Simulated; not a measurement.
# Si (hcp type): how the settings move a single-point run

Aim: see which settings change the result for Si (hcp type), by how much, and at what cost.

Program: an electronic-structure code. Level of theory: reference: DFT, PBEsol, all-electron LAPW, scalar-relativistic. These are calculated values, not measurements.

### 1 The starting structure

Symmetry: P6_3/mmc, No. 194, hexagonal system. Conventional cell: a = 1.994 Å, b = 1.994 Å, c = 3.243 Å, α = 90.00°, β = 90.00°, γ = 120.00°. Around Si (site symmetry -6m2) lie 12 Si at 1.99 Å.

As a file:

```xyz
2
Lattice="1.9939 0.0000 0.0000 -0.9969 1.7268 0.0000 0.0000 0.0000 3.2428" Properties=species:S:1:pos:R:3 pbc="T T T"
Si    0.0000    1.1512    0.8107
Si    0.9969    0.5756    2.4321
```

### 2 Baseline

input.yaml

```yaml
crystal:
  lattice:
    - [1.9938877819, 0.0, 0.0]
    - [-0.9969438909, 1.7267574714, 0.0]
    - [0.0, 0.0, 3.2428145848]
  atoms:
    - { symbol: Si, position: [0.3333333333, 0.6666666667, 0.25] }
    - { symbol: Si, position: [0.6666666667, 0.3333333333, 0.75] }
kpoints:
  mp_grid: { grid: [17, 17, 9] }
  band_path:
    path:
      - [0.0, 0.0, 0.0]
      - [0.5, 0.0, 0.0]
      - [0.3333333333, 0.3333333333, 0.0]
      - [0.0, 0.0, 0.0]
      - [0.0, 0.0, 0.5]
      - [0.5, 0.0, 0.5]
      - [0.3333333333, 0.3333333333, 0.5]
      - [0.0, 0.0, 0.5]
      - [0.5, 0.0, 0.5]
    npoints: 8
scf:
  occupations: { method: fermi_dirac, width: 0.08 }
hamiltonian:
  xc: pbesol
  pseudopotentials: { kind: all_electron, lapw: { basis_error: 0.001 } }
output:
  forces: true
  stress: true
  eigenvalues: true
  populations: true
  dos: { projected: true, de: 0.2, e_range: [-14, 8] }
```

Run with:

```console
$ dft run input.yaml --threads 1 --pin off --max-ram 2048MiB --backend cpu --events-out ev --progress --plain --runs-dir out
```

The main lines of its log:

```text
[...]
Basis set: ecut = 356.35181097651434 eV, 159 PW (Γ), exchange–correlation at level 2
[...]
k-points: 165 of 2601
[...]
SCF iter   1: F=—  HF=-15740.151688 eV  |F-HF|=—  |Δ(HF+E_count)|=         —  Δρ=4.84e-2  dr2=1.01e-1  ethr=4.19e-4  ⟨swp⟩=2.9  Hψ=19198  notcnv=0
preconditioner: auto → none  [metal: Δε(μ)=0.019 eV  Ē_g=18.588 eV  σ=0.080 eV  W_gap=0.06  n_scr=2 (ndim 8)  ℏωp=31.4 eV  f_vac=0.000  D(μ)=0.61/eV (n_scr^D=2)  sad-step TF]
SCF iter   2: F=—  HF=-15739.995874 eV  |F-HF|=—  |Δ(HF+E_count)|=   1.56e-1  Δρ=2.80e-2  dr2=3.73e-2  ethr=4.19e-4  ⟨swp⟩=2.0  Hψ=7188  notcnv=0
[...]
SCF iter   4: F=—  HF=-15739.950163 eV  |F-HF|=—  |Δ(HF+E_count)|=   7.27e-5  Δρ=4.88e-4  dr2=1.10e-5  ethr=1.09e-6  ⟨swp⟩=2.0  Hψ=6629  notcnv=0
SCF iter   5: F=-15739.950164 eV  HF=-15739.950164 eV  |F-HF|=1.18e-8  |Δ(HF+E_count)|=   6.91e-7  Δρ=3.65e-5  dr2=6.20e-8  ethr=4.59e-8  ⟨swp⟩=2.0  Hψ=6629  notcnv=0
[...]
SCF converged after 5 iterations
Free energy (F): -15739.950164 eV
[...]
E sigma→0 (E₀):  -15739.943511 eV
[...]
Fermi energy:    33.658926 eV
[...]
  P = ⅓ Tr σ = 643.0085 GPa (6430.085 kbar)
[...]
```

Wall time 17 s (1 thread of Arm Neoverse V1, shared host); peak memory 0.36 GiB.

### 3 Changed: n_extra_bands 2

Edit input.yaml of step 2 so:

```diff
@@ -24,2 +24,3 @@
   occupations: { method: fermi_dirac, width: 0.08 }
+  n_extra_bands: 2
 hamiltonian:
@@ -32,2 +33 @@
   populations: true
-  dos: { projected: true, de: 0.2, e_range: [-14, 8] }
```

Run with:

```console
$ dft run input.yaml --threads 1 --pin off --max-ram 2048MiB --backend cpu --events-out ev --progress --plain --runs-dir out
```

What it wrote (excerpt; [...] marks lines left out):

```text
Si: projections on atomic orbitals take those of the free atom 1s2 2s2 2p6 3s2 3p2, of charge +0.00 (hamiltonian.pseudopotentials.projection_atoms)
LAPW: plane waves up to 9.671 Å⁻¹, error target 1.0e-3 eV per atom; small_component_spin mean_spin; Si in spheres of 0.994 Å, 12 of its electrons in bands, Dirac shells []
scf.n_extra_bands = 2 over 12 filled bands (N_el = 24.0): the run solves 14 bands
[...]
Pseudopotentials: kind: all_electron
Pseudopotential: Si, LAPW, valence charge 12, Koelling and Harmon's equation, gaussian nucleus
Functional definition: PBEsol
[...]
Crystal: 2 atoms, lattice volume = 11.165 Å³
Basis set: ecut = 356.35181097651434 eV, 159 PW (Γ), exchange–correlation at level 2
Bands: 14, of which v1, the nominal top of the filled ones, is band 12 counted from 1 (11 counted from 0)
Symmetry: 24 space group operations
Space group: P63/mmc (ITA 194), of the structure as read, at distance tolerance 2.2e-5 Å
k-points: 165 of 2601
[...]
SCF iter   1: F=—  HF=-15740.151664 eV  |F-HF|=—  |Δ(HF+E_count)|=         —  Δρ=4.84e-2  dr2=1.01e-1  ethr=4.17e-4  ⟨swp⟩=2.9  Hψ=17223  notcnv=0
[...]
SCF iter   5: F=-15739.950164 eV  HF=-15739.950164 eV  |F-HF|=1.36e-8  |Δ(HF+E_count)|=   7.24e-7  Δρ=3.82e-5  dr2=6.81e-8  ethr=4.63e-8  ⟨swp⟩=2.0  Hψ=6299  notcnv=0
[...]
NSCF: frozen V_eff on 65 k-points
SCF converged after 5 iterations
Free energy (F): -15739.950164 eV
[...]
E sigma→0 (E₀):  -15739.943511 eV
Entropy (-TS):   -0.013305 eV (-6.652 meV/atom)
Fermi energy:    33.658927 eV
[...]
--- Forces (eV/Å), atoms counted from 1 ---
  atom   1  Si     0.00000000     0.00000000     0.00000000
  atom   2  Si    -0.00000000    -0.00000000     0.00000000
[...]
--- Stress (GPa, compression-positive) ---
      642.910648       0.000000       0.000000
        0.000000     642.910648       0.000000
        0.000000       0.000000     643.203665
  P = ⅓ Tr σ = 643.0083 GPa (6430.083 kbar)
--- Band table (eV; the first three rows and the last of 165) ---
  k-point 0: bands = ["-100.3193", "-100.1949", "-56.6781", "-56.3210", "-56.3210", "-56.2631", "-56.2631", "-56.2477", "8.1590", "19.6177", "22.3795", "48.2355", "48.2355", "49.6991"]
[...]
--- Löwdin populations: 2 sites ---
  site symbol       q [e]
     0     Si     13.7711
     1     Si     13.7711
  spilling = 0.016349 (of n_electrons = 28.000000)
```

It took 16 s on 1 thread of Arm Neoverse V1, shared host; peak memory 0.35 GiB.

Energy and cycle count are those of the reference, so the change (band count) left the result and the number of cycles as they were.

### 4 All runs together

| run | ending | energy change | pressure (GPa) | gap (eV) | force (eV/Å) | cycles | time |
| --- | --- | --- | --- | --- | --- | --- | --- |
| reference | converged | 0 | 643.0 | 0.00 | 0.00 | 5 | 17 s |
| 1: n_extra_bands 2 | converged | 0.0 meV/atom | 643.0 | 0.00 | 0.00 | 5 | 16 s |

Times don't compare one to one where runs were asked for different outputs or read a saved state (see the inputs); cycles may leave out searches for a lower state.

Residual by cycle in the longest SCF loop of each run; runs are numbered as in the table. The quantity is the density residual dr2, in eV.

| cycle | reference | run 1 |
| --- | --- | --- |
| 1 | 0.101 | 0.101 |
| 2 | 0.0373 | 0.0374 |
| 3 | 2.6e-4 | 2.6e-4 |
| 4 | 1.1e-5 | 1.1e-5 |
| 5 | 6.2e-8 | 6.8e-8 |

Energy and cycle count are those of the reference, so the change (band count) left the result and the number of cycles as they were. The structure is not at rest: the sound run finds 643 GPa, so these are no properties of the relaxed crystal. 
